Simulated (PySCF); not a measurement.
# One shape, several levels: C2Br4 (SMILES BrC(Br)=C(Br)Br)

Aim: a comparison of 6 runs (B3LYP/def2-SVP, BHLYP/def2-SVP, M06-2X/def2-SVP, PBE/def2-SVP, SVWN5/def2-SVP, wB97X/def2-SVP) of C2Br4. Input form: a Python script.

Program for the calculation: PySCF 2.14.0.

### 1 The system as given

C2Br4 has 6 atoms, charge 0, and is taken as a singlet. As SMILES, `BrC(Br)=C(Br)Br`. The shape is that of a PBE0-D4/def2-TZVP optimisation.

Bond lengths: Br1–C2 1.868 Å, C2–Br3 1.868 Å, C2–C4 1.336 Å, C4–Br5 1.868 Å, C4–Br6 1.868 Å. Angles: Br1–C2–Br3 114.8°, Br1–C2–C4 122.6°, Br3–C2–C4 122.6°, C2–C4–Br5 122.6°, C2–C4–Br6 122.6°, Br5–C4–Br6 114.8°.

### 2 The energy at B3LYP/def2-SVP (run 1)

start.xyz reads:

```xyz
6
C2Br4
Br    -1.097130    -1.837880    -0.836110
C     -0.632730    -0.209310    -0.047960
Br    -2.074540     0.788650     0.595720
C      0.632730     0.209310     0.047960
Br     2.074550    -0.788660    -0.595720
Br     1.097140     1.837880     0.836110
```

run.py reads:

```python
from pyscf import gto, dft

molecule = gto.M(
    atom='start.xyz',
    charge=0,
    verbose=3,
    max_memory=1860,
    basis='def2-svp',
)

myscf = dft.RKS(molecule, xc='b3lyp')
myscf.conv_tol = 1e-10
myscf.grids.level = 5
myscf.kernel()
if not myscf.converged:
    myscf = myscf.newton().run(myscf.mo_coeff, myscf.mo_occ)

e_final = myscf.e_tot
print('Final energy', e_final)
```

The run is started by

```
$ OMP_NUM_THREADS=1 python run.py
```

Standard output:

```text
converged SCF energy = -10371.585035004
Final energy -10371.585035004027
```

Run time: 44 s. Hardware: 1 thread of Intel Xeon at 2.70GHz, shared host; peak memory 1.2 GiB.

### 3 A single-point energy at BHLYP/def2-SVP (run 2)

calc.py reads:

```python
from pyscf import gto, dft

mol = gto.Mole()
mol.atom = [
    ('Br', (-1.097130, -1.837880, -0.836110)),
    ('C', (-0.632730, -0.209310, -0.047960)),
    ('Br', (-2.074540, 0.788650, 0.595720)),
    ('C', (0.632730, 0.209310, 0.047960)),
    ('Br', (2.074550, -0.788660, -0.595720)),
    ('Br', (1.097140, 1.837880, 0.836110)),
]
mol.max_memory = 1860
mol.verbose = 3
mol.charge = 0
mol.basis = 'def2-svp'
mol.build()

mf = dft.RKS(mol, xc='bhandhlyp')
mf.conv_tol = 1e-10
mf.grids.level = 5
mf.kernel()
if not mf.converged:
    mf = mf.newton().run(mf.mo_coeff, mf.mo_occ)

etot = mf.e_tot
print('E = %.10f Eh' % etot)
```

The run is started by

```
$ OMP_NUM_THREADS=1 python calc.py
```

Standard output:

```text
converged SCF energy = -10371.3863258548
E = -10371.3863258548 Eh
```

It took 48 s on 1 thread of Intel Xeon at 2.70GHz, shared host; peak memory 1.2 GiB.

### 4 A single-point energy at M06-2X/def2-SVP (run 3)

geometry.xyz reads:

```xyz
6

Br    -1.097130    -1.837880    -0.836110
C     -0.632730    -0.209310    -0.047960
Br    -2.074540     0.788650     0.595720
C      0.632730     0.209310     0.047960
Br     2.074550    -0.788660    -0.595720
Br     1.097140     1.837880     0.836110
```

job.py reads:

```python
# ethene, tetrabromo-
from pyscf import gto, dft

mol = gto.M(
    atom='geometry.xyz',
    spin=0,
    basis='def2-svp',
    max_memory=1860,
    verbose=3,
)

calc0 = dft.RKS(mol, xc='m06-2x')
calc0.conv_tol = 1e-10
calc0.grids.level = 5
calc0.kernel()
if not calc0.converged:
    calc0 = calc0.newton().run(calc0.mo_coeff, calc0.mo_occ)

energy = calc0.e_tot
print('Final energy', energy)
```

The run is started by

```
$ OMP_NUM_THREADS=1 python job.py
```

Standard output:

```text
converged SCF energy = -10371.6233527758
Final energy -10371.623352775825
```

It took 70 s on 1 thread of Intel Xeon at 2.70GHz, shared host; peak memory 1.2 GiB.

Runs 4 to 5 aren't shown in full; the table further down has their settings and results.

### 5 The energy at wB97X/def2-SVP (run 6)

calc.py reads:

```python
from pyscf import gto, dft

mol = gto.M(
    atom=[
    ('Br', (-1.097130, -1.837880, -0.836110)),
    ('C', (-0.632730, -0.209310, -0.047960)),
    ('Br', (-2.074540, 0.788650, 0.595720)),
    ('C', (0.632730, 0.209310, 0.047960)),
    ('Br', (2.074550, -0.788660, -0.595720)),
    ('Br', (1.097140, 1.837880, 0.836110)),
],
    verbose=4,
    basis='def2-svp',
    max_memory=1860,
)

calc0 = dft.RKS(mol)
calc0.xc = 'wb97x'
calc0.grids.level = 5
calc0.conv_tol = 1e-10
calc0.kernel()
if not calc0.converged:
    calc0 = calc0.newton().run(calc0.mo_coeff, calc0.mo_occ)

etot = calc0.e_tot
print(f'total energy: {etot:.8f} hartree')
```

The run is started by

```
$ OMP_NUM_THREADS=1 python calc.py
```

Standard output:

```text
PySCF version 2.14.0

[... 73 lines left out ...]
converged SCF energy = -10371.5777666542
total energy: -10371.57776665 hartree
```

Wall time 95 s (1 thread of Intel Xeon at 2.70GHz, shared host); peak memory 1.2 GiB.

### 6 Overview of the runs

| run | level | energy (Eh) | dipole moment (D) | HOMO energy (eV) | LUMO energy (eV) | wall time |
| --- | --- | --- | --- | --- | --- | --- |
| 1 | B3LYP/def2-SVP | -10371.585035 | 0.00 | -6.81 | -1.12 | 44 s |
| 2 | BHLYP/def2-SVP | -10371.386326 | 0.00 | -8.09 | 0.04 | 48 s |
| 3 | M06-2X/def2-SVP | -10371.623353 | 0.00 | -8.25 | -0.25 | 70 s |
| 4 | PBE/def2-SVP | -10369.858202 | 0.00 | -5.92 | -1.91 | 45 s |
| 5 | SVWN5/def2-SVP | -10356.633902 | 0.00 | -6.06 | -2.16 | 22 s |
| 6 | wB97X/def2-SVP | -10371.577767 | 0.00 | -9.33 | 1.07 | 95 s |

### 7 Outcome

| quantity | value |
| --- | --- |
| run 6: total energy | -10371.57777 Eh |
| run 6: dipole moment | 0.00 D |
| run 6: HOMO energy | -9.33 eV |
| run 6: LUMO energy | 1.07 eV |
| run 6: HOMO–LUMO gap | 10.40 eV |

**Reading.** The HOMO–LUMO gap runs from 3.91 eV (SVWN5/def2-SVP) to 10.40 eV (wB97X/def2-SVP). Totals of different functionals can't be ranked against each other. All runs together took 5.4 min, the longest 95 s.
